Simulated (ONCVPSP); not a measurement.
# An ONCV potential for tin, from input to tests

Aim: build the potential from the settings below, then test how well it stands in for the atom: other configurations, scattering, ghost states and the plane-wave cutoff that it needs.

Method: ONCVPSP 4.0.1.1 (patched build), PBE, scalar-relativistic.

### 1 Starting point

The settings as typed:

- element: tin (Sn, Z = 50)
- type: optimised norm-conserving Vanderbilt (ONCV)
- frozen core: [Ar] 3d10
- valence charge: 22
- reference configuration: 4s2 4p6 4d10 5s2 5p2
- partial waves: 4s+5s: rc 1.20 bohr, ncon 4, nbas 8, qcut 10.4 1/bohr, 2 projectors; 4p+5p: rc 1.65 bohr, ncon 4, nbas 8, qcut 8.4 1/bohr, 2 projectors; 4d: rc 1.05 bohr, ncon 3, nbas 8, qcut 7.8 1/bohr, 2 projectors, debl 2.7 Ha
- local potential: polynomial inside 0.80 bohr (lpopt 5, dvloc0 -1 Ha)
- core correction: Teter function, parameters optimised by the program

An earlier all-electron run gives the scale for the radii.

All-electron outer shells of the reference configuration (PBE, scalar-relativistic, ld1.x):

```
shell  level (eV)  outermost node (bohr)  outermost maximum (bohr)
   3p     -698.81                   0.14                      0.30
   3d     -473.43                      –                      0.25
   4s     -133.93                   0.40                      0.74
   4p      -89.70                   0.41                      0.79
   4d      -25.84                   0.39                      0.88
   5s      -10.55                   0.98                      2.01
   5p       -3.69                   1.09                      2.55
```

### 2 Generation

Sn.dat

```
# ATOM AND REFERENCE CONFIGURATION
# atsym  z   nc   nv     iexc    psfile
  Sn 50.00    6    5        4      upf
#
#   n    l    f
    1    0    2.00
    2    0    2.00
    2    1    6.00
    3    0    2.00
    3    1    6.00
    3    2   10.00
    4    0    2.00
    4    1    6.00
    4    2   10.00
    5    0    2.00
    5    1    2.00
#
# PSEUDOPOTENTIAL AND OPTIMIZATION
# lmax
    2
#
#   l,   rc,      ep,       ncon, nbas, qcut
    0    1.20    0.00    4    8   10.40
    1    1.65    0.00    4    8    8.40
    2    1.05    0.00    3    8    7.80
#
# LOCAL POTENTIAL
# lloc, lpopt,  rc(5),   dvloc0
    4    5    0.80   -1.00
#
# VANDERBILT-KLEINMAN-BYLANDER PROJECTORs
# l, nproj, debl
    0    2    2.90
    1    2    1.30
    2    2    2.70
#
# MODEL CORE CHARGE
# icmod, fcfact, rcfact
    4    0.35    0.00
#
# LOG DERIVATIVE ANALYSIS
# epsh1, epsh2, depsh
   -6.00    5.00    0.04
#
# OUTPUT GRID
# rlmax, drl
    6.00    0.01
#
# TEST CONFIGURATIONS
# ncnf
    4
# nvcnf
#   n    l    f
    5
    4    0    2.00
    4    1    6.00
    4    2   10.00
    5    0    2.00
    5    1    1.00
#
    5
    4    0    2.00
    4    1    6.00
    4    2   10.00
    5    0    2.00
    5    1    0.00
#
    5
    4    0    2.00
    4    1    6.00
    4    2   10.00
    5    0    1.00
    5    1    0.00
#
    5
    4    0    2.00
    4    1    6.00
    4    2   10.00
    5    0    2.00
    5    1    1.50
#
```

On the command line:

```sh
$ oncvpsp.x < Sn.dat > Sn.out
```

Output in Sn.out (without the consistency checks and plot data):

```text
ONCVPSP  (Optimized Norm-Conservinng Vanderbilt PSeudopotential)
scalar-relativistic version 4.0.1.1, modified

#   n    l    f        energy (Ha)
    1    0    2.00    -1.0662547E+03
    2    0    2.00    -1.6096598E+02
    2    1    6.00    -1.4449653E+02
    3    0    2.00    -3.1062333E+01
    3    1    6.00    -2.5680795E+01
    3    2   10.00    -1.7397997E+01
    4    0    2.00    -4.9218508E+00
    4    1    6.00    -3.2964217E+00
    4    2   10.00    -9.4956597E-01
    5    0    2.00    -3.8767815E-01
    5    1    2.00    -1.3576403E-01

Reference configufation results
  iterations    25
  all-electron total energy (Ha)   -6.17720227D+03

Begin loop to  construct optimized pseudo wave functions
and semi-local pseudopoentials for all angular momenta

Calculating optimized projector #   1

 for l=   0

    Fraction of norm inside rc  0.910349
    Optimizing pswf for qcut=  10.41 a_B^-1,  ecut=  54.21 Ha
    Residual kinetic energy error=  5.44D-06 Ha

    Energy error per electron        Cutoff
         Ha          eV             Ha
         0.01000     0.27211       33.70
         0.00100     0.02721       41.55
         0.00010     0.00272       47.25
         0.00001     0.00027       53.18

Calculating optimized projector #   2

 for l=   0

    Fraction of norm inside rc  0.051949
    Optimizing pswf for qcut=  10.41 a_B^-1,  ecut=  54.21 Ha
    Residual kinetic energy error=  4.25D-06 Ha

    Energy error per electron        Cutoff
         Ha          eV             Ha
         0.01000     0.27211       28.45
         0.00100     0.02721       38.41
         0.00010     0.00272       45.87
         0.00001     0.00027       52.27

Calculating optimized projector #   1

 for l=   1

    Fraction of norm inside rc  0.978955
    Optimizing pswf for qcut=   8.39 a_B^-1,  ecut=  35.22 Ha
    Residual kinetic energy error=  5.42D-07 Ha

    Energy error per electron        Cutoff
         Ha          eV             Ha
         0.01000     0.27211       19.45
         0.00100     0.02721       24.35
         0.00010     0.00272       28.22
         0.00001     0.00027       31.54

Calculating optimized projector #   2

 for l=   1

    Fraction of norm inside rc  0.064490
    Optimizing pswf for qcut=   8.39 a_B^-1,  ecut=  35.22 Ha
    Residual kinetic energy error=  8.48D-08 Ha

    Energy error per electron        Cutoff
         Ha          eV             Ha
         0.01000     0.27211       14.16
         0.00100     0.02721       19.69
         0.00010     0.00272       24.39
         0.00001     0.00027       28.07

   Wellstate for l =  2  n =  6
     eigenvalue =   1.7504
     asymptotic potential =   2.2504
     half-point radius =  3.7747

Calculating optimized projector #   1

 for l=   2

    Fraction of norm inside rc  0.521809
    Optimizing pswf for qcut=   7.81 a_B^-1,  ecut=  30.47 Ha
    Residual kinetic energy error=  1.34D-02 Ha

    Energy error per electron        Cutoff
         Ha          eV             Ha
         0.01000     0.27211       31.78
         0.00100     0.02721      151.81
         0.00010     0.00272      291.73

Calculating optimized projector #   2

 for l=   2

    Fraction of norm inside rc  0.049733
    Optimizing pswf for qcut=   7.81 a_B^-1,  ecut=  30.47 Ha
    Residual kinetic energy error=  4.22D-03 Ha

    Energy error per electron        Cutoff
         Ha          eV             Ha
         0.01000     0.27211       27.07
         0.00100     0.02721       35.93
         0.00010     0.00272       96.65
         0.00001     0.00027      298.82

Construct Vanderbilt / Kleinmman-Bylander projectors

B matrix Hermiticity error, ll=   0
   1   2    8.4352E-04

  Orthonormal projector coefficients  2.7515E+01  3.4151E+00

B matrix Hermiticity error, ll=   1
   1   2    3.6341E-04

  Orthonormal projector coefficients  1.4932E+01  1.6576E+00

B matrix Hermiticity error, ll=   2
   1   2   -3.6083E-04

  Orthonormal projector coefficients  3.4814E+01  8.3813E+00

Model core correction analysis
  based on d2Exc/dn_idn_j

d2excae - all-electron derivatives

   -3.540356D-02   -3.215368D-02   -2.363178D-02   -2.442210D-03
   -1.209593D-03
   -3.215380D-02   -3.032038D-02   -2.383327D-02   -2.851232D-03
   -1.253863D-03
   -2.363196D-02   -2.383336D-02   -2.243287D-02   -6.464455D-03
   -2.778166D-03
   -2.442141D-03   -2.851067D-03   -6.464000D-03   -2.582031D-02
   -2.049518D-02
   -1.209594D-03   -1.253824D-03   -2.777884D-03   -2.049358D-02
   -2.344437D-02

d2excps - pseudofunction derivatives with no core correction

   -3.932371D-02   -3.602022D-02   -2.567056D-02   -2.934300D-03
   -1.456257D-03
   -3.602036D-02   -3.366882D-02   -2.531326D-02   -3.421225D-03
   -1.514023D-03
   -2.567081D-02   -2.531336D-02   -2.391648D-02   -6.631110D-03
   -2.846448D-03
   -2.934267D-03   -3.421095D-03   -6.630658D-03   -2.587519D-02
   -2.052829D-02
   -1.456274D-03   -1.514000D-03   -2.846167D-03   -2.052669D-02
   -2.346200D-02

rms 2nd derivative error    1.706893E-03

rmatch, rhocmatch    0.5414   41.8347

Coarse scan for minimum error
  matrix elements: rms 2nd-derivative errors (mHa)
  column index : amplitude prefactor to rhocmatch
  row index : scale prefactor to rmatch

         1.500  2.000  2.500  3.000  3.500  4.000  4.500  5.000  5.500  6.000

  1.0    1.267  1.208  1.166  1.133  1.106  1.082  1.060  1.040  1.021  1.002
  1.1    1.072  0.972  0.899  0.842  0.795  0.755  0.719  0.687  0.658  0.631
  1.2    0.850  0.707  0.604  0.527  0.470  0.428  0.401  0.388  0.386  0.395
  1.3    0.609  0.434  0.338  0.316  0.352  0.419  0.497  0.579  0.661  0.742
  1.4    0.367  0.272  0.380  0.538  0.696  0.845  0.985  1.118  1.243  1.362
  1.5    0.244  0.471  0.738  0.981  1.200  1.401  1.588  1.761  1.924  2.078
  1.6    0.438  0.836  1.185  1.492  1.767  2.018  2.250  2.465  2.666  2.854
  1.7    0.759  1.252  1.673  2.043  2.373  2.673  2.949  3.204  3.441  3.664
  1.8    1.118  1.695  2.187  2.617  3.001  3.348  3.665  3.957  4.228  4.480
  1.9    1.497  2.155  2.714  3.201  3.634  4.024  4.379  4.703  5.002  5.280

Nelder-Mead iteration
 converged in  32 steps
amplitude prefactor, scale prefactor
    0.5096    2.0752

Optimized Teter model core charge

d2excps - pseudofunction derivatives with core correction

   -3.515080D-02   -3.223353D-02   -2.375461D-02   -2.610855D-03
   -1.266728D-03
   -3.223364D-02   -3.025720D-02   -2.361079D-02   -3.125582D-03
   -1.344644D-03
   -2.375475D-02   -2.361083D-02   -2.272911D-02   -6.514536D-03
   -2.782960D-03
   -2.610789D-03   -3.125427D-03   -6.514085D-03   -2.581389D-02
   -2.049992D-02
   -1.266726D-03   -1.344604D-03   -2.782677D-03   -2.049832D-02
   -2.344771D-02

rms 2nd derivative error    1.460361E-04

Pseudoatom total energy -214.886165

Diagnostic tests using Vanderbilt-Kleinman-Bylander pseudopotentials
  1 or more projectors used as specified by nproj input data

   l    rcore       rmatch      e in        delta e   norm test  slope test

   0   1.2068416   1.2434840  -4.9218508  -0.0000051   1.0002613   1.0002583
   0   1.2068416   1.2434840  -0.3876781   0.0000174   1.0000907   1.0000801

   1   1.6570792   1.7073917  -3.2964217   0.0000046   1.0002313   1.0002171
   1   1.6570792   1.7073917  -0.1357640   0.0000046   1.0000396   1.0000296

   2   1.0517118   1.0836440  -0.9495660  -0.0003292   1.0001356   0.9996695
   2   1.0517118   1.0836440   1.7504340  -0.0002251   1.0004012   1.0004012

 Testing for bound ghosts
   n   l    E NL Schr. Eq   E Basis Diag.   E Cutoff

   1   0       -4.921856       -4.921853    181.24
   2   0       -0.387661       -0.260560    181.24

   2   1       -3.296417       -3.296412    111.27
   3   1       -0.135759       -0.076060    111.27

   3   2       -0.949895       -0.941365    310.97

 Testing for highly-localized positive-energy ghosts
       l    <radius>/rc     E Basis Diag.   E Cutoff

       0        0.363879        5.028952    181.24  WARNING - GHOST(+)

Test configuration 0

   n   l     f        eae           eps        diff
   1   0  2.0000-1066.25467375
   2   0  2.0000 -160.96597558
   2   1  6.0000 -144.49652697
   3   0  2.0000  -31.06233310
   3   1  6.0000  -25.68079503
   3   2 10.0000  -17.39799707
   4   0  2.0000   -4.92185075   -4.92185585   -5.10D-06
   4   1  6.0000   -3.29642165   -3.29641705    4.60D-06
   4   2 10.0000   -0.94956597   -0.94989514   -3.29D-04
   5   0  2.0000   -0.38767815   -0.38766074    1.74D-05
   5   1  2.0000   -0.13576403   -0.13575941    4.62D-06

    Total energies and differences
      AE_ref= -6.17720227D+03  AE_tst= -6.17720227D+03  dif=  0.00D+00
      PS_ref= -2.14886165D+02  PS_tst= -2.14886165D+02  dif= -6.82D-13
      PSP excitation error=  6.82D-13

Test configuration 1

   n   l     f        eae           eps        diff
   1   0  2.0000-1066.55068153
   2   0  2.0000 -161.26053810
   2   1  6.0000 -144.79125816
   3   0  2.0000  -31.35649982
   3   1  6.0000  -25.97497354
   3   2 10.0000  -17.69213282
   4   0  2.0000   -5.21546190   -5.21561867   -1.57D-04
   4   1  6.0000   -3.59004514   -3.59016856   -1.23D-04
   4   2 10.0000   -1.24234697   -1.24267725   -3.30D-04
   5   0  2.0000   -0.65457098   -0.65455866    1.23D-05
   5   1  1.0000   -0.37688501   -0.37688324    1.76D-06

    Total energies and differences
      AE_ref= -6.17720227D+03  AE_tst= -6.17694963D+03  dif=  2.53D-01
      PS_ref= -2.14886165D+02  PS_tst= -2.14633468D+02  dif=  2.53D-01
      PSP excitation error= -5.51D-05

Test configuration 2

   n   l     f        eae           eps        diff
   1   0  2.0000-1066.90399174
   2   0  2.0000 -161.61071842
   2   1  6.0000 -145.14177741
   3   0  2.0000  -31.70583312
   3   1  6.0000  -26.32432809
   3   2 10.0000  -18.04140377
   4   0  2.0000   -5.56333951   -5.56382712   -4.88D-04
   4   1  6.0000   -3.93780369   -3.93820809   -4.04D-04
   4   2 10.0000   -1.58788824   -1.58823535   -3.47D-04
   5   0  2.0000   -0.95884427   -0.95886567   -2.14D-05

    Total energies and differences
      AE_ref= -6.17720227D+03  AE_tst= -6.17643687D+03  dif=  7.65D-01
      PS_ref= -2.14886165D+02  PS_tst= -2.14120573D+02  dif=  7.66D-01
      PSP excitation error= -1.89D-04

Test configuration 3

   n   l     f        eae           eps        diff
   1   0  2.0000-1067.35626714
   2   0  2.0000 -162.05694049
   2   1  6.0000 -145.58836272
   3   0  2.0000  -32.15155356
   3   1  6.0000  -26.77004380
   3   2 10.0000  -18.48691268
   4   0  2.0000   -6.00630796   -6.00728109   -9.73D-04
   4   1  6.0000   -4.38002415   -4.38080499   -7.81D-04
   4   2 10.0000   -2.02354475   -2.02391600   -3.71D-04
   5   0  1.0000   -1.32156155   -1.32170978   -1.48D-04

    Total energies and differences
      AE_ref= -6.17720227D+03  AE_tst= -6.17529867D+03  dif=  1.90D+00
      PS_ref= -2.14886165D+02  PS_tst= -2.12982079D+02  dif=  1.90D+00
      PSP excitation error= -4.80D-04

Test configuration 4

   n   l     f        eae           eps        diff
   1   0  2.0000-1066.39438291
   2   0  2.0000 -161.10515319
   2   1  6.0000 -144.63576922
   3   0  2.0000  -31.20136348
   3   1  6.0000  -25.81983017
   3   2 10.0000  -17.53701569
   4   0  2.0000   -5.06069916   -5.06076064   -6.15D-05
   4   1  6.0000   -3.43528639   -3.43532932   -4.29D-05
   4   2 10.0000   -1.08815331   -1.08848230   -3.29D-04
   5   0  2.0000   -0.51537620   -0.51535919    1.70D-05
   5   1  1.5000   -0.25090193   -0.25089708    4.85D-06

    Total energies and differences
      AE_ref= -6.17720227D+03  AE_tst= -6.17710614D+03  dif=  9.61D-02
      PS_ref= -2.14886165D+02  PS_tst= -2.14790011D+02  dif=  9.62D-02
      PSP excitation error= -2.00D-05
```

Run time: 7.7 s. Hardware: 1 thread of Neoverse-V2, shared host.

All-electron and pseudo partial waves u(r) = r·R(r), from the program's wave files:

| r (bohr) | 4p AE | 4p PS | 4d AE | 4d PS |
| --- | --- | --- | --- | --- |
| 0.082 | 0.3931 | 0.0351 | -0.2153 | 0.0045 |
| 0.165 | -0.3302 | 0.1372 | -0.5121 | 0.0336 |
| 0.248 | -0.6735 | 0.2922 | -0.4919 | 0.1024 |
| 0.330 | -0.4418 | 0.4770 | -0.2373 | 0.2160 |
| 0.413 | 0.0444 | 0.6725 | 0.1032 | 0.3744 |
| 0.495 | 0.5224 | 0.8517 | 0.4217 | 0.5550 |
| 0.578 | 0.8891 | 0.9997 | 0.6800 | 0.7336 |
| 0.660 | 1.1110 | 1.1005 | 0.8602 | 0.8853 |
| 0.742 | 1.2101 | 1.1511 | 0.9709 | 0.9992 |
| 0.825 | 1.2160 | 1.1522 | 1.0245 | 1.0582 |
| 0.908 | 1.1591 | 1.1100 | 1.0339 | 1.0545 |
| 0.990 | 1.0668 | 1.0360 | 1.0123 | 1.0153 |
| 1.072 | 0.9572 | 0.9411 | 0.9706 | 0.9704 |
| 1.155 | 0.8415 | 0.8346 | 0.9155 | 0.9154 |
| 1.238 | 0.7291 | 0.7268 | 0.8535 | 0.8534 |
| 1.320 | 0.6258 | 0.6252 | 0.7895 | 0.7894 |
| 1.402 | 0.5326 | 0.5324 | 0.7255 | 0.7253 |
| 1.485 | 0.4492 | 0.4491 | 0.6624 | 0.6623 |
| 1.568 | 0.3766 | 0.3766 | 0.6024 | 0.6022 |
| 1.650 | 0.3151 | 0.3150 | 0.5466 | 0.5465 |
| 1.733 | 0.2620 | 0.2619 | 0.4942 | 0.4940 |
| 1.815 | 0.2177 | 0.2176 | 0.4464 | 0.4463 |
| 1.898 | 0.1799 | 0.1799 | 0.4021 | 0.4019 |
| 1.980 | 0.1488 | 0.1487 | 0.3621 | 0.3620 |
| 2.062 | 0.1228 | 0.1227 | 0.3258 | 0.3257 |
| 2.145 | 0.1009 | 0.1009 | 0.2924 | 0.2923 |

Densities times 4π (e/bohr³); a dash where the program caps the true core:

| r (bohr) | pseudo valence | true core | model core |
| --- | --- | --- | --- |
| 0.082 | 2.613 | – | 20.96 |
| 0.248 | 13.54 | – | 18.26 |
| 0.413 | 30.84 | 204.2 | 13.83 |
| 0.578 | 42.08 | 25.71 | 9.023 |
| 0.742 | 38.69 | 2.736 | 5.025 |
| 0.908 | 25.67 | 0.2737 | 2.306 |
| 1.072 | 14.21 | 0.02849 | 0.8551 |
| 1.238 | 7.503 | 0.002977 | 0.2328 |
| 1.402 | 4.056 | 0.0003313 | 0.04105 |
| 1.568 | 2.311 | 3.678e-05 | 0.002511 |
| 1.733 | 1.427 | 4.256e-06 | 0.0001147 |
| 1.898 | 0.9483 | 5.309e-07 | 0.000437 |
| 2.062 | 0.6701 | 1e-07 | 0.000136 |

### 3 The configuration tests of the same run

Excitation and ionisation energies from 4s2 4p6 4d10 5s2 5p2, with the error of the potential.

```tsv
valence configuration	charge	ΔE all-electron (eV)	error AE − PS (meV)
4s2 4p6 4d10 5s2 5p1	+1	6.875	-1.5
4s2 4p6 4d10 5s2 5p0	+2	20.828	-5.1
4s2 4p6 4d10 5s1 5p0	+3	51.800	-13
4s2 4p6 4d10 5s2 5p1.5	+0.5	2.616	-0.5
```

### 4 Scattering by logarithmic derivatives

Taken from the files of the generation run. The phase is arctan(r·R′/R) of the radial function R, unwrapped, with energies in Ha. A pole is an energy at which the radial function vanishes at the test radius. The pseudo phase is shifted by a multiple of π to meet the all-electron one at the reference energy. Levels narrower than the energy grid can be missing from the poles. The last column is the largest difference on the grid between −0.5 and +0.5 Ha.

| channel | radius (bohr) | reference (Ha) | poles AE | poles PS | window around the reference with phases within 0.05 rad (Ha) | largest difference near zero (rad) |
| --- | --- | --- | --- | --- | --- | --- |
| s | 1.22 | -0.39 | -3.65 | -3.65, 4.97 | below 3.8 | 0.000 |
| p | 1.68 | -0.14 | -3.09 | -3.09 | the whole range | 0.000 |
| d | 1.06 | -0.95 | 3.43 | 3.43 | the whole range | 0.000 |

Phases (rad) along the scan:

| E (Ha) | d AE | d PS | s AE | s PS |
| --- | --- | --- | --- | --- |
| -5.96 | 1.042 | 1.041 | -0.496 | -0.496 |
| -5.40 | 0.974 | 0.973 | -1.076 | -1.076 |
| -4.84 | 0.881 | 0.880 | -1.339 | -1.339 |
| -4.28 | 0.749 | 0.749 | -1.476 | -1.476 |
| -3.72 | 0.556 | 0.555 | -1.562 | -1.562 |
| -3.16 | 0.272 | 0.271 | -1.623 | -1.623 |
| -2.60 | -0.106 | -0.106 | -1.673 | -1.673 |
| -2.04 | -0.500 | -0.501 | -1.717 | -1.717 |
| -1.48 | -0.815 | -0.815 | -1.760 | -1.760 |
| -0.92 | -1.032 | -1.033 | -1.804 | -1.804 |
| -0.36 | -1.181 | -1.181 | -1.853 | -1.853 |
| 0.20 | -1.286 | -1.286 | -1.910 | -1.910 |
| 0.76 | -1.363 | -1.363 | -1.983 | -1.983 |
| 1.32 | -1.423 | -1.423 | -2.079 | -2.080 |
| 1.88 | -1.471 | -1.471 | -2.218 | -2.219 |
| 2.44 | -1.511 | -1.511 | -2.428 | -2.433 |
| 3.00 | -1.546 | -1.546 | -2.751 | -2.766 |
| 3.56 | -1.578 | -1.578 | -3.191 | -3.227 |
| 4.12 | -1.607 | -1.607 | -3.625 | -3.690 |
| 4.68 | -1.635 | -1.635 | -3.938 | -4.083 |

### 5 Plane-wave cutoff and ghosts

Read off the output, the cutoffs (Ha) at which the residual kinetic energy of the hardest occupied pseudo-wave falls to 1 and 0.1 mHa per electron: 152 Ha and 292 Ha.

The program's own ghost test: no bound ghost flagged; GHOST(+) flagged for s at 136.8 eV.

Cutoff (Ha) at which the first wave of each channel reaches a given error (Ha per electron):

| error | s | p | d |
| --- | --- | --- | --- |
| 1.0e-02 | 33.7 | 19.4 | 31.8 |
| 3.2e-03 | 37.7 | 22.0 | 55.8 |
| 1.0e-03 | 41.6 | 24.4 | 151.8 |
| 3.2e-04 | 44.7 | 26.4 | 224.5 |
| 1.0e-04 | 47.3 | 28.2 | 291.7 |
| 3.2e-05 | 50.0 | 29.9 | 385.5 |

### 6 What came out

```
                                                quantity                              value
  cutoffs for 1 and 0.1 mHa per electron, occupied waves                  152 Ha and 292 Ha
                                            bound ghosts                         none found
                                          GHOST(+) flags                        s at 137 eV
                            largest test error (AE − PS)  -13 meV, for 4s2 4p6 4d10 5s1 5p0
largest phase difference near zero energy, channels read                          0.000 rad
 rms error of d²Exc/dn², without and with the model core                  1.71 and 0.15 mHa
```

**Reading.** By total energies transferability is good: the largest error is 13 meV on 51.8 eV, for 4s2 4p6 4d10 5s1 5p0. By its cutoff, 152 Ha for the looser tolerance, it is very hard. At the looser tolerance the 4d wave is the slowest; 4s needs 42 Ha. It is free of bound ghosts as far as tested. Near zero energy the phases of the channels with partial waves agree within 0.001 rad. The program also flags highly localised states, GHOST(+) (s). All of this concerns the isolated atom, not yet a solid.
